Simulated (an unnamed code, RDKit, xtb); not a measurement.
# C4H11BSi: which of the isomers drawn lies lowest?

A sample of isomers of C4H11BSi is drawn. Aim: find which of them has the lowest free energy at 298.15 K, then its properties. The sample is small against all isomers, and the most stable one of this formula need not be in it.

The funnel: GFN2-xTB relaxations, single points with a density functional, relaxations at B3LYP/def2-SVP, harmonic vibrations (at GFN2-xTB), and a last energy at a higher level. All values are calculated.

### 1 Candidates

Isomers were taken from a list of plausible structures; this is a sample, not all of them. That gives 14 candidates.

| label | SMILES | spin |
| --- | --- | --- |
| c200 | C=C(C)B(C)[SiH3] | singlet |
| c217 | B[C@@H]1C[SiH2][C@H]1C | singlet |
| c333 | CB(C)[C@@H]1C[SiH2]1 | singlet |
| c362 | B[Si@H](C)CC=C | singlet |
| c414 | BC[SiH2]CC=C | singlet |
| c511 | B[C@H]([SiH3])CC=C | singlet |
| c566 | B/C=C\[SiH2]CC | singlet |
| c657 | C[C@@H]1CBC[SiH2]1 | singlet |
| c676 | C=CC[SiH2]BC | singlet |
| c726 | C=C(C)B[SiH2]C | singlet |
| c752 | C=CCB(C)[SiH3] | singlet |
| c823 | B[SiH2]/C(C)=C/C | singlet |
| c852 | CB1CCC[SiH2]1 | singlet |
| c863 | C=C(C)[SiH2]BC | singlet |

Candidates are built by distance geometry, with a force field where one applies, in up to four conformers (letters a to d).

### 2 Search with GFN2-xTB

All 47 starts are relaxed the same way. One of them, c200b (taken from a list of plausible isomers, embedded by distance geometry and UFF), in full:

Input file start.xyz:

```xyz
17
c200b
C      2.342244     0.037876     1.020837
C      1.287305    -0.061238     0.210629
C      1.124649     0.942201    -0.915527
C     -1.051504    -1.153047    -0.617955
B      0.119714    -1.089828     0.361835
Si     0.253664    -2.475157     1.796306
H      3.123508     0.777298     0.851665
H      2.479508    -0.668630     1.829011
H      0.219593     1.551561    -0.751175
H      1.994617     1.681279    -0.976618
H      1.110237     0.447014    -1.923618
H     -1.635973    -0.247677    -0.523372
H     -0.810576    -1.292214    -1.594566
H     -1.767359    -1.963082    -0.356023
H      1.425796    -3.257453     1.630502
H     -0.933626    -3.369765     1.711507
H      0.256846    -1.794465     3.095876
```

Launch:

```sh
$ xtb start.xyz --gfn 2 --opt
```

Log, cut to the lines that bear on the results:

```text
* xtb version 6.7.1
[...]
          :  # basis functions                  41          :
[...]
          :  # electrons                        34          :
[...]
          :  Hamiltonian                  GFN2-xTB          :
[...]
          :  net charge                          0          :
          :  unpaired electrons                  0          :
[...]
   *** convergence criteria satisfied after 13 iterations ***
[...]
   *** GEOMETRY OPTIMIZATION CONVERGED AFTER 8 ITERATIONS ***
[...]
   *** convergence criteria satisfied after 3 iterations ***
[...]
         ::                     SUMMARY                     ::
         :::::::::::::::::::::::::::::::::::::::::::::::::::::
         :: total energy             -17.074005897386 Eh    ::
         :: gradient norm              0.000237640513 Eh/a0 ::
         :: HOMO-LUMO gap              2.359310185028 eV    ::
         ::.................................................::
         :: SCC energy               -17.334168957642 Eh    ::
         :: -> isotropic ES            0.026299411521 Eh    ::
         :: -> anisotropic ES          0.006789841721 Eh    ::
         :: -> anisotropic XC          0.011239985695 Eh    ::
         :: -> dispersion             -0.010986244709 Eh    ::
         :: repulsion energy           0.260163060256 Eh    ::
         :: add. restraining           0.000000000000 Eh    ::
         :: total charge               0.000000000000 e     ::
         :::::::::::::::::::::::::::::::::::::::::::::::::::::
[...]
        17        2.0000           -0.3629030              -9.8751 (HOMO)
        18                         -0.2762000              -7.5158 (LUMO)
[...]
     #   Z          covCN         q      C6AA      α(0)
     1   6          2.845    -0.083    30.077     8.988
     2   6          2.859    -0.063    29.570     8.913
     3   6          3.760    -0.106    22.579     6.774
     4   6          3.674    -0.187    24.445     7.085
     5   5          2.740     0.167    18.836     7.267
     6  14          3.684     0.385   100.135    19.171
     7   1          0.926     0.036     2.505     2.475
     8   1          0.926     0.036     2.498     2.472
     9   1          0.925     0.039     2.456     2.451
    10   1          0.925     0.033     2.546     2.495
    11   1          0.925     0.039     2.459     2.452
    12   1          0.924     0.042     2.424     2.435
    13   1          0.924     0.041     2.437     2.441
    14   1          0.925     0.019     2.752     2.594
[...]
     #   Z sym  total        # sym  WBO       # sym  WBO       # sym  WBO
 ---------------------------------------------------------------------------
     1   6      3.989 --     2      1.865     8      0.975     7      0.973
                             5      0.103
     2   6      3.957 --     1      1.865     5      1.058     3      1.024
     3   6      3.997 --     2      1.024    10      0.984    11      0.973
                             9      0.972
     4   6      3.971 --     5      1.063    14      0.990    13      0.956
                            12      0.953
     5   5      3.309 --     4      1.063     2      1.058     6      0.887
                             1      0.103
     6  14      3.577 --    16      0.899    15      0.894    17      0.894
                             5      0.887
     7   1      0.998 --     1      0.973
     8   1      0.999 --     1      0.975
[...]
molecular dipole:
                 x           y           z       tot (Debye)
 q only:        0.012       0.299      -0.287
   full:        0.001       0.642      -0.635       2.294
molecular quadrupole (traceless):
[...]
          | TOTAL ENERGY              -17.074005897386 Eh   |
          | GRADIENT NORM               0.000237640513 Eh/α |
          | HOMO-LUMO GAP               2.359310185028 eV   |
           -------------------------------------------------
[...]
```

### 3 Distinct minima at GFN2-xTB

47 of the 47 relaxations converged; 8 ended on a minimum already found. 39 distinct structures remain, the lowest 22 here:

| label | start | SMILES after | spin | energy (kcal/mol) |
| --- | --- | --- | --- | --- |
| c657a | drawn | C[C@@H]1CBC[SiH2]1 | singlet | 0.0 |
| c657b | drawn | C[C@@H]1CBC[SiH2]1 | singlet | 0.3 |
| c852a | drawn | CB1CCC[SiH2]1 | singlet | 6.3 |
| c217b | drawn | B[C@@H]1C[SiH2][C@H]1C | singlet | 11.5 |
| c511a | drawn | B[C@H]([SiH3])CC=C | singlet | 15.4 |
| c511c | drawn | B[C@H]([SiH3])CC=C | singlet | 15.7 |
| c511d | drawn | B[C@H]([SiH3])CC=C | singlet | 15.8 |
| c511b | drawn | B[C@H]([SiH3])CC=C | singlet | 16.1 |
| c414d | drawn | BC[SiH2]CC=C | singlet | 19.1 |
| c414c | drawn | BC[SiH2]CC=C | singlet | 19.1 |
| c414a | drawn | BC[SiH2]CC=C | singlet | 19.2 |
| c414b | drawn | BC[SiH2]CC=C | singlet | 19.2 |
| c200b | drawn | C=C(C)B(C)[SiH3] | singlet | 23.1 |
| c566d | drawn | B/C=C\[SiH2]CC | singlet | 23.4 |
| c200a | drawn | C=C(C)B(C)[SiH3] | singlet | 23.5 |
| c566c | drawn | B/C=C\[SiH2]CC | singlet | 23.6 |
| c566a | drawn | B/C=C\[SiH2]CC | singlet | 23.8 |
| c566b | drawn | B/C=C\[SiH2]CC | singlet | 23.8 |
| c823c | drawn | B[SiH2]/C(C)=C/C | singlet | 24.1 |
| c823d | drawn | B[SiH2]/C(C)=C/C | singlet | 25.0 |
| c333b | drawn | CB(C)[C@@H]1C[SiH2]1 | singlet | 25.3 |
| c752a | drawn | C=CCB(C)[SiH3] | singlet | 25.6 |

### 4 Screening with a density functional

A choice of the minima (the low ones first, few conformers of a pattern, up to a cap) and the lowest that fell apart get a single point at r2SCAN-D4/def2-SVP on the tight-binding geometry, and one at HF/STO-3G for comparison. The lowest singlets are also tried as triplets at the same geometry (label ending in t). Within 30 kcal/mol but not screened, among others: c511d, c511b, c414a, c414b, c566a, c566b, c333a, c752d, c752c, c726a and 9 more. The first, c657a:

Input file input.yaml:

```yaml
crystal:
  periodic: [false, false, false]
  atoms:
    - {symbol: C, position_ang: [-0.742565, -0.735084, 1.950680]}
    - {symbol: C, position_ang: [-0.884737, -0.703389, 0.433563]}
    - {symbol: C, position_ang: [0.481605, -0.621257, -0.275848]}
    - {symbol: C, position_ang: [-1.033237, 0.703556, -1.971708]}
    - {symbol: B, position_ang: [0.359539, 0.016393, -1.708641]}
    - {symbol: Si, position_ang: [-1.910784, 0.743604, -0.281154]}
    - {symbol: H, position_ang: [-1.716035, -0.835723, 2.427118]}
    - {symbol: H, position_ang: [-0.283300, 0.183336, 2.312704]}
    - {symbol: H, position_ang: [-0.120797, -1.572777, 2.267705]}
    - {symbol: H, position_ang: [-1.359688, -1.642758, 0.127083]}
    - {symbol: H, position_ang: [1.003543, -1.581112, -0.228748]}
    - {symbol: H, position_ang: [1.116933, 0.072634, 0.290746]}
    - {symbol: H, position_ang: [1.247097, 0.029965, -2.475129]}
    - {symbol: H, position_ang: [-1.603297, 0.063528, -2.649762]}
    - {symbol: H, position_ang: [-0.969639, 1.662819, -2.484203]}
    - {symbol: H, position_ang: [-3.349851, 0.461838, -0.332279]}
    - {symbol: H, position_ang: [-1.670198, 1.999918, 0.440955]}
basis:
  gaussian:
    orbitals: def2-SVP
scf:
  lower_state_search: "off"
hamiltonian:
  xc: r2scan
  dispersion: d4
```

Launch:

```sh
$ dft run input.yaml --threads 4 --pin off --max-ram 7830MiB --events-out events.jsonl --progress --plain --runs-dir runs
```

Log, cut to the lines that bear on the results:

```text
Warning: RAYON_NUM_THREADS=4 ignored (pool sized by the plan → 4); use --threads N
Functional definition: r2SCAN
  name "r2SCAN"
[...]
1620 factors; their error is unknown
[...]
mean field -12871.28214667 eV, -473.0108944217 hartree, gradient 5.3e-6 eV, S^2 0.000000; 0 other end points of the search recorded, 0 dependent functions left out
reference -12871.28215896 eV, -473.0108948733 hartree; 27, 27 occupied and 116, 116 virtual orbitals, 1620 factors
Total energy: -12871.38868658 eV, -473.0148096914 hartree
Checks for a lower state left out: stability, starts, cluster_reference, orbital_swaps, neighbouring_geometries, increment
```

It took 1.6 s on 4 threads of Arm Neoverse V2, shared host; peak memory 0.19 GiB.

Relative energies in kcal/mol, each column from its lowest structure that stays in one piece:

| label | SMILES | spin | GFN2-xTB | HF/STO-3G | r2SCAN-D4/def2-SVP |
| --- | --- | --- | --- | --- | --- |
| c657a | C[C@@H]1CBC[SiH2]1 | singlet | 0.0 | 0.0 | 0.0 |
| c657b | C[C@@H]1CBC[SiH2]1 | singlet | 0.3 | 0.6 | 0.2 |
| c852a | CB1CCC[SiH2]1 | singlet | 6.3 | 4.5 | 3.7 |
| c333b | CB(C)[C@@H]1C[SiH2]1 | singlet | 25.3 | 38.8 | 9.0 |
| c200b | C=C(C)B(C)[SiH3] | singlet | 23.1 | 49.4 | 22.8 |
| c200a | C=C(C)B(C)[SiH3] | singlet | 23.5 | 50.1 | 24.2 |
| c414c | BC[SiH2]CC=C | singlet | 19.1 | 46.8 | 24.5 |
| c414d | BC[SiH2]CC=C | singlet | 19.1 | 46.5 | 24.5 |
| c752a | C=CCB(C)[SiH3] | singlet | 25.6 | 53.6 | 26.9 |
| c566d | B/C=C\[SiH2]CC | singlet | 23.4 | 49.0 | 30.9 |
| c566c | B/C=C\[SiH2]CC | singlet | 23.6 | 46.2 | 31.2 |
| c217b | B[C@@H]1C[SiH2][C@H]1C | singlet | 11.5 | 35.1 | 32.4 |
| c511a | B[C@H]([SiH3])CC=C | singlet | 15.4 | 58.9 | 35.8 |
| c511c | B[C@H]([SiH3])CC=C | singlet | 15.7 | 59.7 | 36.7 |
| c823c | B[SiH2]/C(C)=C/C | singlet | 24.1 | 62.1 | 43.8 |
| c823d | B[SiH2]/C(C)=C/C | singlet | 25.0 | 63.4 | 46.9 |
| c852at | CB1CCC[SiH2]1 | triplet | – | – | 79.5 |
| c657at | C[C@@H]1CBC[SiH2]1 | triplet | – | – | 111.3 |

Measured from c657a, GFN2-xTB misplaces c823d by 22 kcal/mol against r2SCAN-D4/def2-SVP, so minima dropped on its energies alone could hide the lowest isomer.

### 5 Relaxing the best candidates

3 candidates are relaxed at B3LYP/def2-SVP (chosen among the lowest in one piece, one conformer a pattern). The first, c657a:

Edit input.yaml of step 4 so:

```diff
@@ -21,8 +21,5 @@
 basis:
-  gaussian:
-    orbitals: def2-SVP
-scf:
-  lower_state_search: "off"
-hamiltonian:
-  xc: r2scan
-  dispersion: d4
+  gaussian: {orbitals: def2-SVP}
+relax: {f_tol: 0.006}
+scf: {lower_state_search: "off"}
+hamiltonian: {xc: {name: B3LYP}}
```

Launch:

```sh
$ dft run input.yaml --threads 4 --pin off --max-ram 7830MiB --events-out events.jsonl --progress --plain --runs-dir runs
```

Log, cut to the lines that bear on the results:

```text
Warning: RAYON_NUM_THREADS=4 ignored (pool sized by the plan → 4); use --threads N
[...]
Functional definition: B3LYP
  name "B3LYP"
[...]
1602 factors; integrals over basis functions are off by at most 3.9e-4 eV
[...]
mean field -12876.01365725 eV, -473.1847742286 hartree, gradient 3.9e-6 eV, S^2 0.000000; 0 other end points of the search recorded, 0 dependent functions left out
[...]
reference -12876.01394058 eV, -473.1847846405 hartree; 27, 27 occupied and 116, 116 virtual orbitals, 1602 factors
relax step   1: F+E_penalty+E_count = -12876.01365725 eV  Δ(F+E_penalty+E_count) = +0.000e0 eV  max|allowed force component| = 7.746e-1 eV/Å  Δτ_max = 0.0000 Å  (15 SCF iters, accepted)
[...]
relax step   4: F+E_penalty+E_count = -12876.14289139 eV  Δ(F+E_penalty+E_count) = -3.206e-3 eV  max|allowed force component| = 8.671e-2 eV/Å  Δτ_max = 0.0376 Å  (18 SCF iters, accepted)
[...]
Atom 8 at    -0.184759    -1.679594     2.278145 Å, force    -0.000045    -0.000130     0.000249 eV/Å
Atom 9 at    -1.400836    -1.590419     0.067866 Å, force    -0.000007    -0.000325    -0.000440 eV/Å
Atom 10 at     1.071317    -1.525065    -0.256532 Å, force    -0.000005     0.000201    -0.000231 eV/Å
Atom 11 at     1.136039     0.140811     0.261675 Å, force    -0.000164    -0.000121    -0.000373 eV/Å
Atom 12 at     1.309075     0.185231    -2.443757 Å, force    -0.000735     0.000002     0.000825 eV/Å
Atom 13 at    -1.588129    -0.163154    -2.515239 Å, force    -0.000127    -0.000294    -0.000761 eV/Å
Atom 14 at    -1.114416     1.533919    -2.706921 Å, force     0.000087    -0.000142    -0.000082 eV/Å
Atom 15 at    -3.338754     0.630256    -0.251356 Å, force     0.000252    -0.000220    -0.000465 eV/Å
Atom 16 at    -1.501946     2.065353     0.401070 Å, force     0.000047    -0.001452    -0.000714 eV/Å
Dipole moment:    -0.006324    -0.119684    -0.007593 e Å
Checks for a lower state left out: stability, starts, cluster_reference, orbital_swaps, neighbouring_geometries, increment
```

It took 26 s on 4 threads of Arm Neoverse V2, shared host; peak memory 0.36 GiB.

Energy change by step (eV): 0.0000, -0.1089, -0.1260, -0.1292, -0.1327, 0.0083, -0.1300, -0.1362, -0.1379, -0.1385, -0.1387, -0.1388, -0.1389, -0.1389.

After the run. Some bond lengths: C1–C2 1.532 Å, C2–C3 1.553 Å, C3–B5 1.577 Å, C4–B5 1.573 Å, C2–Si6 1.914 Å, C4–Si6 1.899 Å, C1–H7 1.103 Å, C1–H8 1.104 Å, C1–H9 1.104 Å, C2–H10 1.108 Å, C3–H11 1.106 Å, C3–H12 1.116 Å, B5–H13 1.211 Å, C4–H14 1.114 Å, C4–H15 1.099 Å, Si6–H16 1.495 Å. Some angles: C1–C2–C3 114.7°, C1–C2–Si6 118.3°, C3–C2–Si6 102.3°, C2–C3–B5 112.4°, C3–B5–C4 114.5°, B5–C4–Si6 102.3°, C2–Si6–C4 95.7°, C1–C2–H10 108.3°, C3–C2–H10 107.6°, Si6–C2–H10 104.7°.

### 6 After refinement

| label | spin | r2SCAN-D4/def2-SVP (kcal/mol) | B3LYP/def2-SVP, relaxed (kcal/mol) | time |
| --- | --- | --- | --- | --- |
| c657a | singlet | 0.0 | 0.0 | 26 s |
| c852a | singlet | 3.7 | 3.0 | 40 s |
| c333b | singlet | 9.0 | 10.3 | 38 s |

c657a: Some bond lengths: C1–C2 1.532 Å, C2–C3 1.553 Å, C3–B5 1.577 Å, C4–B5 1.573 Å, C2–Si6 1.914 Å, C4–Si6 1.899 Å, C1–H7 1.103 Å, C1–H8 1.104 Å, C1–H9 1.104 Å, C2–H10 1.108 Å, C3–H11 1.106 Å, C3–H12 1.116 Å, B5–H13 1.211 Å, C4–H14 1.114 Å, C4–H15 1.099 Å, Si6–H16 1.495 Å. Some angles: C1–C2–C3 114.7°, C1–C2–Si6 118.3°, C3–C2–Si6 102.3°, C2–C3–B5 112.4°, C3–B5–C4 114.5°, B5–C4–Si6 102.3°, C2–Si6–C4 95.7°, C1–C2–H10 108.3°, C3–C2–H10 107.6°, Si6–C2–H10 104.7°.

c852a: Some bond lengths: C2–C3 1.547 Å, C3–C4 1.547 Å, C1–B5 1.565 Å, C2–B5 1.579 Å, C4–Si6 1.916 Å, B5–Si6 2.044 Å, C1–H7 1.111 Å, C1–H8 1.103 Å, C1–H9 1.102 Å, C2–H10 1.105 Å, C2–H11 1.117 Å, C3–H12 1.105 Å, C3–H13 1.104 Å, C4–H14 1.106 Å, C4–H15 1.101 Å, Si6–H16 1.497 Å. Some angles: C2–C3–C4 110.2°, C3–C2–B5 113.0°, C3–C4–Si6 104.7°, C1–B5–C2 124.5°, C1–B5–Si6 132.4°, C2–B5–Si6 103.1°, C4–Si6–B5 93.0°, C2–C3–H12 108.6°, C2–C3–H13 111.6°, C4–C3–H12 109.1°.

c333b: Some bond lengths: C3–C4 1.540 Å, C1–B5 1.586 Å, C2–B5 1.588 Å, C3–B5 1.540 Å, C3–Si6 1.915 Å, C4–Si6 1.856 Å, C1–H7 1.107 Å, C1–H8 1.102 Å, C1–H9 1.105 Å, C2–H10 1.109 Å, C2–H11 1.102 Å, C2–H12 1.103 Å, C3–H13 1.098 Å, C4–H14 1.096 Å, C4–H15 1.095 Å, Si6–H16 1.479 Å. Some angles: C3–C4–Si6 67.9°, C4–C3–B5 125.9°, C4–C3–Si6 63.9°, B5–C3–Si6 108.7°, C1–B5–C2 118.5°, C1–B5–C3 119.5°, C2–B5–C3 122.0°, C3–Si6–C4 48.2°, C3–C4–H14 116.6°, C3–C4–H15 116.1°.

### 7 Harmonic analysis of the finalists

The lowest few in one piece go on as finalists. In this search the thermal terms come from GFN2-xTB at its own nearest minimum. The first, c657a:

Input file start.xyz:

```xyz
17
c657a
C     -0.786078    -0.804051     1.976108
C     -0.881805    -0.689894     0.451506
C      0.484944    -0.587713    -0.278493
C     -1.062582     0.681431    -2.014498
B      0.359383     0.087462    -1.698535
Si    -1.851746     0.783596    -0.290132
H     -1.777896    -0.910216     2.446101
H     -0.307223     0.087538     2.416073
H     -0.184759    -1.679594     2.278145
H     -1.400836    -1.590419     0.067866
H      1.071317    -1.525065    -0.256532
H      1.136039     0.140811     0.261675
H      1.309075     0.185231    -2.443757
H     -1.588129    -0.163154    -2.515239
H     -1.114416     1.533919    -2.706921
H     -3.338754     0.630256    -0.251356
H     -1.501946     2.065353     0.401070
```

Launch:

```sh
$ xtb start.xyz --gfn 2 --ohess tight
```

Log, cut to the lines that bear on the results:

```text
* xtb version 6.7.1
[...]
          :  # basis functions                  41          :
[...]
          :  # electrons                        34          :
[...]
          :  Hamiltonian                  GFN2-xTB          :
[...]
          :  net charge                          0          :
          :  unpaired electrons                  0          :
[...]
   *** convergence criteria satisfied after 13 iterations ***
[...]
   *** GEOMETRY OPTIMIZATION CONVERGED AFTER 14 ITERATIONS ***
[...]
   *** convergence criteria satisfied after 3 iterations ***
[...]
         ::                     SUMMARY                     ::
         :::::::::::::::::::::::::::::::::::::::::::::::::::::
         :: total energy             -17.110768053787 Eh    ::
         :: gradient norm              0.000132341252 Eh/a0 ::
         :: HOMO-LUMO gap              3.860324086269 eV    ::
         ::.................................................::
         :: SCC energy               -17.346270788642 Eh    ::
         :: -> isotropic ES            0.036369511581 Eh    ::
         :: -> anisotropic ES          0.006790907959 Eh    ::
         :: -> anisotropic XC          0.007095840185 Eh    ::
         :: -> dispersion             -0.011434146527 Eh    ::
         :: repulsion energy           0.235502734855 Eh    ::
         :: add. restraining           0.000000000000 Eh    ::
         :: total charge              -0.000000000000 e     ::
         :::::::::::::::::::::::::::::::::::::::::::::::::::::
[...]
        17        2.0000           -0.3699491             -10.0668 (HOMO)
        18                         -0.2280846              -6.2065 (LUMO)
[...]
molecular dipole:
                 x           y           z       tot (Debye)
 q only:       -0.299       0.249      -0.031
   full:       -0.058      -0.006       0.001       0.149
molecular quadrupole (traceless):
[...]
          | TOTAL ENERGY              -17.110768053789 Eh   |
          | TOTAL ENTHALPY            -16.965212676278 Eh   |
          | TOTAL FREE ENERGY         -17.005600232711 Eh   |
          | GRADIENT NORM               0.000132365495 Eh/α |
[...]
```

### 8 Thermal terms of the finalists

As xtb prints them, at 298.15 K, with its own treatment of low modes:

| label | SMILES | spin | lowest mode (cm⁻¹) | zero-point (kcal/mol) | G − E (kcal/mol) |
| --- | --- | --- | --- | --- | --- |
| c657a | C[C@@H]1CBC[SiH2]1 | singlet | 81 | 85.7 | 66.0 |
| c852a | CB1CCC[SiH2]1 | singlet | 64 | 86.9 | 66.7 |
| c333b | CB(C)[C@@H]1C[SiH2]1 | singlet | 71 | 85.4 | 64.3 |

(Continued in part 2 of 2.)
